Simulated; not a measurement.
# Tm3ZrO: from a guess to a relaxed structure, part 2 of 3

The task: take a trial cell of Tm3ZrO to zero force and stress.

DFT PBE, scalar-relativistic, plane waves, PAW; 4f electrons in the core of a trivalent norm-conserving potential.

## Step 5: Relaxation on the finer mesh

The end of the coarse run is made exact in the group found at a tolerance of 0.06 Å and reduced to its primitive cell.

Input file input.yaml:

```yaml
crystal:
  lattice:
    - [4.7429866059, 0.0, 0.0]
    - [0.0, 4.7429866059, 0.0]
    - [0.0, 0.0, 4.7429866059]
  atoms:
    - { symbol: Tm, position: [0.0, 0.0, 0.5] }
    - { symbol: Tm, position: [0.0, 0.5, 0.0] }
    - { symbol: Tm, position: [0.5, 0.0, 0.0] }
    - { symbol: Zr, position: [0.5, 0.5, 0.5] }
    - { symbol: O, position: [0.0, 0.0, 0.0] }
basis:
  ecutwfc: 690
kpoints:
  mp_grid: { grid: [8, 8, 8] }
hamiltonian:
  xc: pbe
  pseudopotentials:
    kind: paw
    paw: { Tm: "pseudopotentials/pbe/nc/lanthanide_3plus/Tm.nc.paw" }
scf:
  occupations: { method: gaussian, width: 0.1 }
output:
  forces: true
  stress: true
  eigenvalues: true
  write_density: true
  write_potential: true
  elf: true
  volumetric_format: npy
relax:
  adjacent_minimum: "off"
  f_tol: 0.01
  max_steps: 80
  cell: { stress_tol: 0.05 }
```

Launch:

```bash
> dft run input.yaml --threads 1 --pin off --max-ram 2560MiB --backend cpu --events-out ev --progress --plain --runs-dir out
```

Standard output:

```text
Warning: RAYON_NUM_THREADS=1 ignored (pool sized by the plan → 1); use --threads N
Tm: read from a norm-conserving record beside PAW files; such a site has no one-centre terms, and under a hybrid no exact exchange with its core (scaled_semilocal), whatever hamiltonian.pseudopotentials.frozen_core_exchange says
Engine: dft, x86_64-unknown-linux-gnu
Pseudopotentials: kind: paw
Pseudopotential: Tm, nc, valence charge 11, recommended cutoff 680.284656 eV (normal), <dir>
Pseudopotential: Zr, paw, valence charge 12, recommended cutoff 420 eV (normal), Zr.paw
Pseudopotential: O, paw, valence charge 6, recommended cutoff 420 eV (normal), O.paw
Functional definition: PBE
  parameter kappa = 0.804
  parameter beta = 0.06672455060314922
  exchange = pbe_x(kappa = kappa, mu = beta*pi^2/3)
  correlation = pbe_c(beta = beta)
Crystal: 5 atoms, lattice volume = 106.698 Å³
Basis set: ecut = 690 eV, 4385 PW (Γ), exchange–correlation on 90×90×90 points (8 copies of the dense FFT grid, shifted against one another)
Bands: 31, of which v1, the nominal top of the filled ones, is band 26 counted from 1 (25 counted from 0)
Symmetry: 48 space group operations
Space group: Pm-3m (ITA 221), of the structure as read, at distance tolerance 4.7e-5 Å
k-points: 35 of 512
Non-local potential: Tm, projectors of the file, l = 0: 2, l = 1: 2, l = 2: 2, l = 3: 1
Non-local potential: Zr, projectors of the file, l = 0: 3, l = 1: 2, l = 2: 2, l = 3: 2
Non-local potential: O, projectors of the file, l = 0: 2, l = 1: 2, l = 2: 1
PAW form: soft (Blöchl's): semilocal exchange-correlation on the pseudo side does not see the compensation charge
PAW one-centre angular grid: Zr, 590 points (default); XC on 64 Gauss nodes
PAW one-centre angular grid: O, 110 points (default); XC on 64 Gauss nodes
Initial density: superposition of atomic densities (chi_scale 0.1, normalization cell, long waves kept (reshape's long-wave potential 0.03 eV rms))
Initial wavefunctions: pseudopotential atomic-orbital guess
Functional: x = pbe(κ = 0.804, μ = 0.2195149727645171), c = pbe(β = 0.06672455060314922)
SCF iter   1: F=—  HF=-8503.276353 eV  |F-HF|=—  |Δ(HF+E_count)|=         —  Δρ=1.47e-1  dr2=4.28e1  ethr=3.10e-3  ⟨swp⟩=5.7  Hψ=4505  notcnv=0
preconditioner: auto → Kerker (q_TF=auto, 2.412 Å⁻¹)  [metal: Δε(μ)=0.023 eV  Ē_g=4.297 eV  σ=0.100 eV  W_gap=0.13  n_scr=26 (ndim 8)  ℏωp=15.7 eV  f_vac=0.000  D(μ)=11.60/eV (n_scr^D=170)]
SCF iter   2: F=—  HF=-8500.550604 eV  |F-HF|=—  |Δ(HF+E_count)|=    2.73e0  Δρ=8.29e-2  dr2=1.60e1  ethr=3.10e-3  ⟨swp⟩=2.7  Hψ=1900  notcnv=0  defer=10
SCF iter   3: F=—  HF=-8498.488587 eV  |F-HF|=—  |Δ(HF+E_count)|=    2.06e0  Δρ=2.95e-2  dr2=2.64e0  ethr=3.10e-3  ⟨swp⟩=3.1  Hψ=1715  notcnv=0  defer=11
SCF iter   4: F=—  HF=-8497.963697 eV  |F-HF|=—  |Δ(HF+E_count)|=   5.25e-1  Δρ=1.02e-2  dr2=2.80e-1  ethr=3.10e-3  ⟨swp⟩=2.6  Hψ=1836  notcnv=0  defer=17
SCF iter   5: F=—  HF=-8497.898174 eV  |F-HF|=—  |Δ(HF+E_count)|=   6.55e-2  Δρ=2.21e-3  dr2=8.72e-3  ethr=5.49e-4  ⟨swp⟩=2.2  Hψ=1781  notcnv=0  defer=17
SCF iter   6: F=—  HF=-8497.897618 eV  |F-HF|=—  |Δ(HF+E_count)|=   5.56e-4  Δρ=6.82e-4  dr2=1.67e-3  ethr=1.71e-5  ⟨swp⟩=2.0  Hψ=1410  notcnv=0  defer=17
SCF iter   7: F=—  HF=-8497.897327 eV  |F-HF|=—  |Δ(HF+E_count)|=   2.91e-4  Δρ=2.18e-4  dr2=2.22e-4  ethr=3.27e-6  ⟨swp⟩=2.0  Hψ=1400  notcnv=0  defer=17
SCF iter   8: F=—  HF=-8497.897277 eV  |F-HF|=—  |Δ(HF+E_count)|=   4.94e-5  Δρ=2.56e-5  dr2=7.02e-7  ethr=4.35e-7  ⟨swp⟩=2.0  Hψ=1358  notcnv=0  defer=17
SCF iter   9: F=—  HF=-8497.897176 eV  |F-HF|=—  |Δ(HF+E_count)|=   1.01e-4  Δρ=1.10e-5  dr2=1.39e-7  ethr=1.96e-10  ⟨swp⟩=13.4  Hψ=8875  notcnv=0
SCF iter  10: F=-8497.897176 eV  HF=-8497.897176 eV  |F-HF|=9.99e-9  |Δ(HF+E_count)|=   1.91e-8  Δρ=2.92e-6  dr2=1.25e-8  ethr=1.96e-10  ⟨swp⟩=7.7  Hψ=5887  notcnv=0
SCF 1 converged in 10 iterations: F = -8497.897176 eV  dr2 = 1.25e-8
relax step   1: F+E_penalty+E_count = -8497.89717627 eV  Δ(F+E_penalty+E_count) = +0.000e0 eV  max|allowed force component| = 1.889e-29 eV/Å  Δτ_max = 0.0000 Å  P = +0.298 GPa  Ω = 106.698 Å³  (10 SCF iters, dr2 threshold 1.00e-7 eV, accepted)
Crystal: 5 atoms, lattice volume = 107.371 Å³
Initial density: handed on by an earlier stage of this run
Initial wavefunctions: those handed on with the density
iter 1 solved again at ethr=6.55e-7 eV; its pass at ethr=3.10e-3 eV (dr2=3.34e-4 eV) is discarded
SCF iter   1: F=—  HF=-8497.896307 eV  |F-HF|=—  |Δ(HF+E_count)|=         —  Δρ=3.22e-4  dr2=3.24e-4  ethr=6.55e-7  ⟨swp⟩=2.0  Hψ=5601  notcnv=0
preconditioner: auto → Kerker (q_TF=auto, 2.410 Å⁻¹)  [metal: Δε(μ)=0.027 eV  Ē_g=4.108 eV  σ=0.100 eV  W_gap=0.15  n_scr=26 (ndim 8)  ℏωp=14.8 eV  f_vac=0.000  D(μ)=5.82/eV (n_scr^D=56)]
SCF iter   2: F=—  HF=-8497.896269 eV  |F-HF|=—  |Δ(HF+E_count)|=   3.81e-5  Δρ=1.70e-4  dr2=5.16e-5  ethr=6.35e-7  ⟨swp⟩=2.0  Hψ=1348  notcnv=0
SCF iter   3: F=—  HF=-8497.896153 eV  |F-HF|=—  |Δ(HF+E_count)|=   1.16e-4  Δρ=7.61e-5  dr2=1.71e-5  ethr=1.01e-7  ⟨swp⟩=2.0  Hψ=1226  notcnv=0
SCF iter   4: F=—  HF=-8497.896149 eV  |F-HF|=—  |Δ(HF+E_count)|=   4.44e-6  Δρ=3.64e-5  dr2=1.76e-6  ethr=3.36e-8  ⟨swp⟩=2.0  Hψ=1337  notcnv=0
SCF iter   5: F=-8497.896148 eV  HF=-8497.896148 eV  |F-HF|=5.58e-9  |Δ(HF+E_count)|=   4.09e-7  Δρ=1.21e-5  dr2=1.03e-7  ethr=4.34e-10  ⟨swp⟩=6.7  Hψ=7164  notcnv=0
SCF 2 converged in 5 iterations: F = -8497.896148 eV  dr2 = 1.03e-7
relax step   2: F+E_penalty+E_count = -8497.89614829 eV  Δ(F+E_penalty+E_count) = +1.028e-3 eV  max|allowed force component| = 3.859e-29 eV/Å  Δτ_max = 0.0000 Å  P = -0.216 GPa  Ω = 107.371 Å³  energy of the carried Pulay correction = -1.194e-3 eV  (5 SCF iters, dr2 threshold 2.21e-7 eV, accepted)
Crystal: 5 atoms, lattice volume = 107.087 Å³
iter 1 solved again at ethr=1.16e-7 eV; its pass at ethr=3.10e-3 eV (dr2=5.91e-5 eV) is discarded
SCF iter   1: F=—  HF=-8497.896887 eV  |F-HF|=—  |Δ(HF+E_count)|=         —  Δρ=1.40e-4  dr2=5.76e-5  ethr=1.16e-7  ⟨swp⟩=2.0  Hψ=5584  notcnv=0
preconditioner: auto → Kerker (q_TF=auto, 2.411 Å⁻¹)  [metal: Δε(μ)=0.029 eV  Ē_g=4.109 eV  σ=0.100 eV  W_gap=0.16  n_scr=26 (ndim 8)  ℏωp=14.8 eV  f_vac=0.000  D(μ)=5.77/eV (n_scr^D=56)]
SCF iter   2: F=—  HF=-8497.896847 eV  |F-HF|=—  |Δ(HF+E_count)|=   4.04e-5  Δρ=7.30e-5  dr2=8.79e-6  ethr=1.13e-7  ⟨swp⟩=2.0  Hψ=1355  notcnv=0
SCF iter   3: F=—  HF=-8497.896845 eV  |F-HF|=—  |Δ(HF+E_count)|=   1.67e-6  Δρ=3.15e-5  dr2=2.77e-6  ethr=1.72e-8  ⟨swp⟩=2.0  Hψ=1211  notcnv=0
SCF iter   4: F=—  HF=-8497.896845 eV  |F-HF|=—  |Δ(HF+E_count)|=   7.13e-7  Δρ=1.54e-5  dr2=3.10e-7  ethr=5.44e-9  ⟨swp⟩=2.0  Hψ=1346  notcnv=0
SCF iter   5: F=-8497.896845 eV  HF=-8497.896845 eV  |F-HF|=1.41e-9  |Δ(HF+E_count)|=   7.33e-8  Δρ=5.32e-6  dr2=2.08e-8  ethr=2.29e-10  ⟨swp⟩=7.7  Hψ=6215  notcnv=0
SCF 3 converged in 5 iterations: F = -8497.896845 eV  dr2 = 2.08e-8
relax step   3: F+E_penalty+E_count = -8497.89684458 eV  Δ(F+E_penalty+E_count) = -6.963e-4 eV  max|allowed force component| = 3.694e-30 eV/Å  Δτ_max = 0.0000 Å  P = -0.001 GPa  Ω = 107.087 Å³  energy of the carried Pulay correction = -6.906e-4 eV  (5 SCF iters, dr2 threshold 1.17e-7 eV, accepted)
Initial wavefunctions: pseudopotential atomic-orbital guess (no wavefunctions were taken with the density)
iter 1 solved again at ethr=1.09e-7 eV; its pass at ethr=3.10e-3 eV (dr2=5.55e-5 eV) is discarded
SCF iter   1: F=—  HF=-8497.897681 eV  |F-HF|=—  |Δ(HF+E_count)|=         —  Δρ=2.79e-5  dr2=4.52e-8  ethr=1.09e-7  ⟨swp⟩=3.2  Hψ=7629  notcnv=0
preconditioner: auto → Kerker (q_TF=auto, 2.411 Å⁻¹)  [metal: Δε(μ)=0.028 eV  Ē_g=4.111 eV  σ=0.100 eV  W_gap=0.16  n_scr=26 (ndim 8)  ℏωp=14.8 eV  f_vac=0.000  D(μ)=5.77/eV (n_scr^D=56)]
SCF iter   2: F=—  HF=-8497.897580 eV  |F-HF|=—  |Δ(HF+E_count)|=   1.01e-4  Δρ=1.43e-5  dr2=1.68e-8  ethr=8.86e-11  ⟨swp⟩=2.3  Hψ=2012  notcnv=0
SCF iter   3: F=—  HF=-8497.897581 eV  |F-HF|=—  |Δ(HF+E_count)|=   7.24e-7  Δρ=2.73e-6  dr2=5.26e-9  ethr=3.29e-11  ⟨swp⟩=2.2  Hψ=1573  notcnv=0
SCF iter   4: F=—  HF=-8497.897581 eV  |F-HF|=—  |Δ(HF+E_count)|=   3.99e-9  Δρ=1.13e-6  dr2=5.62e-10  ethr=1.03e-11  ⟨swp⟩=2.0  Hψ=1278  notcnv=0
SCF iter   5: F=—  HF=-8497.897581 eV  |F-HF|=—  |Δ(HF+E_count)|=   3.21e-9  Δρ=3.85e-7  dr2=1.37e-10  ethr=1.10e-12  ⟨swp⟩=2.1  Hψ=1632  notcnv=0
SCF iter   6: F=-8497.897581 eV  HF=-8497.897581 eV  |F-HF|=5.46e-12  |Δ(HF+E_count)|=  8.00e-11  Δρ=1.39e-7  dr2=9.71e-12  ethr=1.00e-12  ⟨swp⟩=6.1  Hψ=4740  notcnv=0
SCF 4 converged in 6 iterations: F = -8497.897581 eV  dr2 = 9.71e-12
relax step   4: F+E_penalty+E_count = -8497.89758108 eV  Δ(F+E_penalty+E_count) = -7.365e-4 eV  max|allowed force component| = 1.195e-29 eV/Å  Δτ_max = 0.0000 Å  P = +0.009 GPa  Ω = 107.087 Å³  stress off target by 9.45e-3 GPa  SCF on the basis re-selected at this cell (its energy is not comparable with the rows above)  (6 SCF iters)
basis re-selected at this cell: Δ(F+E_penalty+E_count) = -7.365e-4 eV, ΔP = +0.010 GPa vs the last step (what re-selecting the basis moved, of the pressure what is left beyond the Pulay correction that the steps carried, after the strain that the cell walked since its last selection, with what the two solves' SCF thresholds leave and, on support functions, any second-order correction that the steps lacked; it is no measure of the basis error at this ecutwfc). This SCF's stress stands 9.45e-3 GPa from its target on what of the cell is left free (relax.cell.stress_tol is 5.00e-2 GPa) and its largest allowed force component is 1.20e-29 eV/Å (relax.f_tol is 1.00e-2 eV/Å): within both
SCF converged after 6 iterations
Free energy (F): -8497.897581 eV
Harris-Foulkes:  -8497.897581 eV  (|F-HF|=5.46e-12)
Internal energy: -8497.868711 eV  (E = F + TS)
E sigma→0 (E₀):  -8497.883146 eV
Entropy (-TS):   -0.028870 eV (-5.774 meV/atom)
Fermi energy:    12.395542 eV
--- Per-component energies (eV) ---
  E_band       = -475.268153
  E_kinetic    = 1449.532903
  E_local      = -2661.939467  (includes V_loc(G=0)·N_el)
  E_nonlocal   = 75.765629
  E_hartree    = 849.088280
  E_xc         = -1188.789451
  E_vxc        = -920.454813  (∫ρ·V_xc dr)
  E_paw        = -3112.295275  (= ΣΔE_a)
  E_vpaw       = -116.349272  (= ΣTr[D̂ρ^β])
  E_aug_tail   = 0.000270  (compensation charges beyond the density's cutoff)
  E_ewald      = -3909.231599
  E_smearing   = -0.028870  (= −TS)
  E_closure    = 0.000000  (closes the sum)
  Σ components = -8497.897581   (vs F -8497.897581, Δ=0.00e0)
--- Forces (eV/Å), atoms counted from 1 ---
  atom   1  Tm     0.00000000     0.00000000     0.00000000
  atom   2  Tm     0.00000000    -0.00000000    -0.00000000
  atom   3  Tm    -0.00000000     0.00000000    -0.00000000
  atom   4  Zr     0.00000000    -0.00000000     0.00000000
  atom   5  O     -0.00000000     0.00000000    -0.00000000
  max |Σ_I F_I| component: 1.39e-29 eV/Å
--- Stress (GPa, compression-positive) ---
        0.009452       0.000000      -0.000000
        0.000000       0.009452       0.000000
       -0.000000       0.000000       0.009452
  P = ⅓ Tr σ = 0.0095 GPa (0.095 kbar)
--- Band table (eV; the first three rows and the last of 35) ---
  k-point 0: bands = ["-39.8158", "-39.7477", "-39.7477", "-36.1501", "-14.2369", "-14.2369", "-14.2369", "-12.9788", "-12.9788", "-12.9788", "-12.5626", "-12.5626", "-12.5626", "-12.4054", "-12.4054", "-12.4054", "-7.3571", "7.3235", "7.8337", "7.8337", "7.8337", "10.0989", "10.0989", "11.0497", "11.0497", "11.0497", "14.2033", "14.2033", "14.2033", "15.8695", "15.8695"]
  k-point 1: bands = ["-39.8134", "-39.7500", "-39.7477", "-36.1501", "-14.2340", "-14.2340", "-14.2331", "-12.9777", "-12.9703", "-12.9703", "-12.5666", "-12.5666", "-12.5645", "-12.4429", "-12.4148", "-12.4148", "-7.2857", "7.2974", "7.7746", "7.7966", "7.7966", "10.1672", "10.2330", "11.1314", "11.1895", "11.1895", "14.0115", "14.2715", "14.2715", "15.2122", "15.5835"]
  k-point 2: bands = ["-39.8070", "-39.7563", "-39.7476", "-36.1502", "-14.2270", "-14.2270", "-14.2239", "-12.9703", "-12.9481", "-12.9481", "-12.5771", "-12.5771", "-12.5690", "-12.5348", "-12.4381", "-12.4381", "-7.1129", "6.8906", "7.7136", "7.7136", "8.0928", "10.2691", "10.6011", "11.3725", "11.5768", "11.5768", "13.5260", "14.2314", "14.2314", "14.3320", "15.2429"]
  k-point 34: bands = ["-39.7698", "-39.7698", "-39.7698", "-36.1501", "-14.2622", "-14.2622", "-14.2622", "-13.6917", "-12.7952", "-12.7952", "-12.7952", "-12.4736", "-12.4736", "-12.3778", "-12.3778", "-12.3778", "-6.0654", "5.8303", "5.8303", "5.8303", "10.0768", "10.9704", "10.9704", "10.9704", "13.3244", "13.3244", "13.3244", "13.6340", "13.6340", "14.4868", "14.4868"]
--- Relaxed structure (3 steps of the walk, 3 accepted, 1 SCFs on fresh bases) ---
  F+E_penalty+E_count = -8497.89758108 eV   max|allowed force component| = 1.195e-29 eV/Å   (the final SCF, on the basis selected at the relaxed cell)
  cell:  # Å, volume = 107.0868 Å³
    - [4.748743440445032, 2.1666711874356403e-34, 1.2839532962581572e-34]
    - [8.827178911774831e-35, 4.748743440445032, 0.0]
    - [3.209883240645393e-35, 0.0, 4.748743440445032]
  atoms:
    - { symbol: Tm, position: [8.076228283126355e-37, -4.295866108712356e-37, 0.5] }
    - { symbol: Tm, position: [5.961340352602377e-37, 0.5, 1.6126020470464548e-37] }
    - { symbol: Tm, position: [0.5, 4.626317347742409e-38, -1.0310078659931035e-37] }
    - { symbol: Zr, position: [0.5, 0.5, 0.5] }
    - { symbol: O, position: [1.5332937489843582e-37, 1.123534212880238e-37, 5.551580816152037e-38] }
```

Run time: 2.4 min. Hardware: 1 thread of Intel Xeon at 2.50GHz (Skylake/Cascade Lake), shared host; peak memory 0.56 GiB.

The steps of the relaxation:

```
step  E - E(step 1) (eV/cell)  largest force component (eV/Å)  pressure (GPa)  volume (Å³)
   1                   0.0000                          0.0000            0.30       106.70
   2                   0.0010                          0.0000           -0.22       107.37
   3                   0.0003                          0.0000            0.00       107.09
   4                  -0.0004                          0.0000            0.01       107.09
```

Step 1 is the start. Step 4 repeats the geometry before it on a plane-wave basis chosen anew for that cell, so its energy need not be comparable with the rows above. The walk judges its steps with a correction for the finite basis (Pulay term) that this column leaves out, so accepted steps can climb here and lower ones be refused.

|  | before | after | change |
| --- | --- | --- | --- |
| a (Å) | 4.743 | 4.749 | +0.1 % |
| b (Å) | 4.743 | 4.749 | +0.1 % |
| c (Å) | 4.743 | 4.749 | +0.1 % |
| volume (Å³/atom) | 21.34 | 21.42 | +0.4 % |
| shortest distance (Å) | 2.371 | 2.374 | +0.1 % |
| space group (0.01 Å) | Pm-3m | Pm-3m | same |

Forces and stress were held to the start's 48 operations: a distortion of lower symmetry was not tested.

Density in a lattice plane of the grid's cell (edges 4.75 and 4.75 Å, at 0.000 of the third edge), which holds Tm and O.

Values in e/Å³, 12 rows by 12 columns:
```
4.49 2.34 0.56 0.24 0.93 3.26 3.24 3.26 0.93 0.24 0.56 2.34
0.83 0.56 0.24 0.14 0.28 0.93 1.48 0.93 0.28 0.14 0.24 0.56
0.32 0.24 0.14 0.10 0.12 0.19 0.23 0.19 0.12 0.10 0.14 0.24
1.51 0.93 0.28 0.12 0.11 0.12 0.12 0.12 0.11 0.12 0.28 0.93
3.32 3.26 0.93 0.19 0.12 0.11 0.11 0.11 0.12 0.19 0.93 3.26
1.28 3.24 1.48 0.23 0.12 0.11 0.10 0.11 0.12 0.23 1.48 3.24
3.32 3.26 0.93 0.19 0.12 0.11 0.11 0.11 0.12 0.19 0.93 3.26
1.51 0.93 0.28 0.12 0.11 0.12 0.12 0.12 0.11 0.12 0.28 0.93
0.32 0.24 0.14 0.10 0.12 0.19 0.23 0.19 0.12 0.10 0.14 0.24
0.83 0.56 0.24 0.14 0.28 0.93 1.48 0.93 0.28 0.14 0.24 0.56
4.49 2.34 0.56 0.24 0.93 3.26 3.24 3.26 0.93 0.24 0.56 2.34
7.62 4.49 0.83 0.32 1.51 3.32 1.28 3.32 1.51 0.32 0.83 4.49
```
Columns run along the first of these edges and rows up along the second, over one cell in 12 and 12 even steps from the bottom left corner. Atoms in the plane (fractional): Tm at (0.00, 0.50), Tm at (0.50, 1.00), O at (0.00, 0.00).

ELF in the same plane.

Ten even steps from '0' (0.02) to '9' (0.87):
```
568983028984248982038986
899862016998889961026899
888641002689998620014688
444321000235553200012344
000000000011111000000000
443100012211111221000134
998621013343334331012689
899962113456665431126999
248983113566766531138984
017984113567776531148971
248983113566766531138984
899962113456665431126999
998621013343334331012689
443100012211111221000134
000000000011111000000000
444321000235553200012344
888641002689998620014688
899862016998889961026899
568983028984248982038986
248984038971017983048984
```
Columns run along the first of these edges and rows up along the second, over one cell in 24 and 20 even steps from the bottom left corner. Atoms in the plane (fractional): Tm at (0.00, 0.50), Tm at (0.50, 1.00), O at (0.00, 0.00).

Both are smooth fields of the valence electrons: close to the nuclei they are not physical.

Maxima of ELF outside the ion cores: 0.82 in the shell around O, 0.6 Å from O; 0.64 between the atoms, 2.4 Å from Tm.

[end of part 2 of 3]
